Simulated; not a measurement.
# Rb2Ge: a trial structure relaxed, part 3 of 4

Where does Rb2Ge go from the start given, MoSi2 (C11b) type (I4/mmm, No. 139)?

DFT PBE, scalar-relativistic, plane waves, PAW. Earlier steps stand in the parts before.

**5. Relaxation repeated from the new cell**

File input.yaml:

```yaml
crystal:
  lattice:
    - [-2.1007678681, 2.1007678681, 8.4806622669]
    - [2.1007678681, -2.1007678681, 8.4806622669]
    - [2.1007678681, 2.1007678681, -8.4806622669]
  atoms:
    - { symbol: Rb, position: [0.6224272437, 0.6224272437, 0.0] }
    - { symbol: Rb, position: [0.3775727563, 0.3775727563, 0.0] }
    - { symbol: Ge, position: [0.0, 0.0, 0.0] }
basis:
  ecutwfc: 420
kpoints:
  mp_grid: { grid: [16, 16, 16] }
hamiltonian:
  xc: pbe
scf:
  occupations: { method: gaussian, width: 0.1 }
output:
  forces: true
  stress: true
  eigenvalues: true
relax:
  adjacent_minimum: "off"
  f_tol: 0.01
  max_steps: 80
  cell: { stress_tol: 0.05 }
```

Started as:

```
$ dft run input.yaml --threads 1 --pin off --max-ram 2560MiB --backend cpu --events-out ev --progress --plain --runs-dir out
```

The program printed:

```text
Warning: RAYON_NUM_THREADS=1 ignored (pool sized by the plan → 1); use --threads N
basis.fft_grid_basis auto: the FFT boxes are laid along the combinations [[1, 0, 1], [0, 1, 1], [0, 0, 1]] of the cell's own vectors, 4.202, 4.202 and 8.986 Å long. The dense box has 30×30×64 points. Along the cell's own vectors, as sized, it would have 64×64×64, 4.55 times as many. Of the 16 symmetry operations that the crystal satisfies within crystal.symmetry.tolerance (time reversal apart; of a slab, those that keep its plane) the dense box along the cell's own vectors carries 16, and the one as laid loses 12 of those. basis.fft_grid_basis: typed keeps the cell's own vectors: state it where this run's energies or levels are differenced outside the engine with another run's, or held beside a run that keeps those vectors.
Engine: dft, aarch64-unknown-linux-gnu
Pseudopotentials: kind: paw
Pseudopotential: Rb, paw, valence charge 9, recommended cutoff 420 eV (normal), Rb.paw
Pseudopotential: Ge, paw, valence charge 14, recommended cutoff 420 eV (normal), Ge.paw
Functional definition: PBE
  parameter kappa = 0.804
  parameter beta = 0.06672455060314922
  exchange = pbe_x(kappa = kappa, mu = beta*pi^2/3)
  correlation = pbe_c(beta = beta)
Crystal: 3 atoms, lattice volume = 149.708 Å³
Basis set: ecut = 420 eV, 2857 PW (Γ), FFT grids on a1+a3, a2+a3, a3, exchange–correlation on 60×60×128 points (8 copies of the dense FFT grid, shifted against one another)
Bands: 20, of which v1, the nominal top of the filled ones, is band 16 counted from 1 (15 counted from 0)
Symmetry: 16 space group operations
Space group: I4/mmm (ITA 139), of the structure as read, at distance tolerance 5.3e-5 Å
k-points: 349 of 4096
Non-local potential: Rb, projectors of the file, l = 0: 3, l = 1: 2, l = 2: 2
Non-local potential: Ge, projectors of the file, l = 0: 2, l = 1: 2, l = 2: 3, l = 3: 1
PAW form: soft (Blöchl's): semilocal exchange-correlation on the pseudo side does not see the compensation charge
PAW one-centre angular grid: Rb, 110 points (default); XC on 64 Gauss nodes
PAW one-centre angular grid: Ge, 590 points (default); XC on 64 Gauss nodes
Initial density: superposition of atomic densities (neutral atoms: chi_scale 0, normalization atom), corrected by the library's trained network
Initial wavefunctions: pseudopotential atomic-orbital guess
Functional: x = pbe(κ = 0.804, μ = 0.2195149727645171), c = pbe(β = 0.06672455060314922)
SCF iter   1: F=—  HF=-10828.972114 eV  |F-HF|=—  |Δ(HF+E_count)|=         —  Δρ=2.22e-3  dr2=2.71e-2  ethr=1.77e-3  ⟨swp⟩=7.4  Hψ=35326  notcnv=0
preconditioner: auto → LDOS  [metal: Δε(μ)=0.001 eV  Ē_g=10.802 eV  σ=0.100 eV  W_gap=0.01  n_scr=20 (ndim 8)  ℏωp=12.9 eV  f_vac=0.132  D(μ)=3.44/eV (n_scr^D=20)  β→1.0]
SCF iter   2: F=—  HF=-10828.968543 eV  |F-HF|=—  |Δ(HF+E_count)|=   3.57e-3  Δρ=1.13e-3  dr2=2.82e-3  ethr=8.46e-5  ⟨swp⟩=2.1  Hψ=12830  notcnv=0
SCF iter   3: F=—  HF=-10828.968440 eV  |F-HF|=—  |Δ(HF+E_count)|=   1.03e-4  Δρ=7.30e-4  dr2=2.40e-3  ethr=8.82e-6  ⟨swp⟩=2.0  Hψ=12390  notcnv=0
SCF iter   4: F=—  HF=-10828.967940 eV  |F-HF|=—  |Δ(HF+E_count)|=   5.00e-4  Δρ=1.59e-4  dr2=5.64e-5  ethr=7.49e-6  ⟨swp⟩=2.0  Hψ=11702  notcnv=0
SCF iter   5: F=—  HF=-10828.967952 eV  |F-HF|=—  |Δ(HF+E_count)|=   1.17e-5  Δρ=7.88e-5  dr2=1.75e-5  ethr=1.76e-7  ⟨swp⟩=2.0  Hψ=11885  notcnv=0
SCF iter   6: F=—  HF=-10828.967953 eV  |F-HF|=—  |Δ(HF+E_count)|=   8.75e-7  Δρ=3.33e-5  dr2=2.34e-6  ethr=5.46e-8  ⟨swp⟩=2.0  Hψ=11896  notcnv=0
SCF iter   7: F=—  HF=-10828.967954 eV  |F-HF|=—  |Δ(HF+E_count)|=   7.30e-7  Δρ=1.05e-5  dr2=3.00e-7  ethr=7.31e-9  ⟨swp⟩=2.0  Hψ=11886  notcnv=0
SCF iter   8: F=-10828.967954 eV  HF=-10828.967954 eV  |F-HF|=1.00e-8  |Δ(HF+E_count)|=   2.14e-7  Δρ=1.86e-6  dr2=7.67e-9  ethr=3.13e-10  ⟨swp⟩=7.0  Hψ=37031  notcnv=0
SCF 1 converged in 8 iterations: F = -10828.967954 eV  dr2 = 7.67e-9
relax step   1: F+E_penalty+E_count = -10828.96795374 eV  Δ(F+E_penalty+E_count) = +0.000e0 eV  max|allowed force component| = 3.979e-4 eV/Å  Δτ_max = 0.0000 Å  P = -0.002 GPa  Ω = 149.708 Å³  (8 SCF iters, dr2 threshold 1.00e-7 eV, accepted)
Initial density: handed on by an earlier stage of this run
Initial wavefunctions: pseudopotential atomic-orbital guess (no wavefunctions were taken with the density)
```

It took 91 s on 1 thread of Arm Neoverse V1, shared host.

The run hit its time limit, so its numbers aren't used.

**6. Reference for the rattle test**

File input.yaml:

```yaml
crystal:
  lattice:
    - [-4.2015357361, 4.2015357361, 0.0]
    - [4.2015357361, 4.2015357361, 0.0]
    - [2.1007678681, -2.1007678681, -8.4806622669]
  atoms:
    - { symbol: Rb, position: [0.3775727563, 0.0, 0.7551455126] }
    - { symbol: Rb, position: [0.8775727563, 0.5, 0.7551455126] }
    - { symbol: Rb, position: [0.6224272437, 0.0, 0.2448544874] }
    - { symbol: Rb, position: [0.1224272437, 0.5, 0.2448544874] }
    - { symbol: Ge, position: [0.5, 0.5, 0.0] }
    - { symbol: Ge, position: [0.0, 0.0, 0.0] }
basis:
  ecutwfc: 420
kpoints:
  mp_grid: { grid: [4, 4, 4] }
hamiltonian:
  xc: pbe
scf:
  occupations: { method: gaussian, width: 0.1 }
output:
  forces: true
  stress: true
  eigenvalues: true
```

Started as:

```
$ dft run input.yaml --threads 1 --pin off --max-ram 2560MiB --backend cpu --events-out ev --progress --plain --runs-dir out
```

The program printed, cut to the lines that bear on the results:

```text
[...]
SCF converged after 8 iterations
Free energy (F): -21657.900871 eV
[...]
E sigma→0 (E₀):  -21657.879997 eV
Entropy (-TS):   -0.041748 eV (-6.958 meV/atom)
Fermi energy:    3.666983 eV
[...]
--- Forces (eV/Å), atoms counted from 1 ---
  atom   1  Rb    -0.00000000     0.00000000     0.00154706
  atom   2  Rb    -0.00000000     0.00000000     0.00154706
  atom   3  Rb     0.00000000    -0.00000000    -0.00154706
  atom   4  Rb     0.00000000    -0.00000000    -0.00154706
  atom   5  Ge     0.00000000    -0.00000000    -0.00000000
  atom   6  Ge     0.00000000    -0.00000000    -0.00000000
[...]
--- Stress (GPa, compression-positive) ---
        0.125135       0.010220       0.000000
        0.010220       0.125135      -0.000000
        0.000000      -0.000000      -0.017167
  P = ⅓ Tr σ = 0.0777 GPa (0.777 kbar)
--- Band table (eV; the first three rows and the last of 21) ---
[...]
```

It took 16 s on 1 thread of Arm Neoverse V1, shared host; peak memory 0.53 GiB.

The cell is 2 times the relaxed one, so that distortions of longer period can show.

(Part 3 of 4 ends here.)
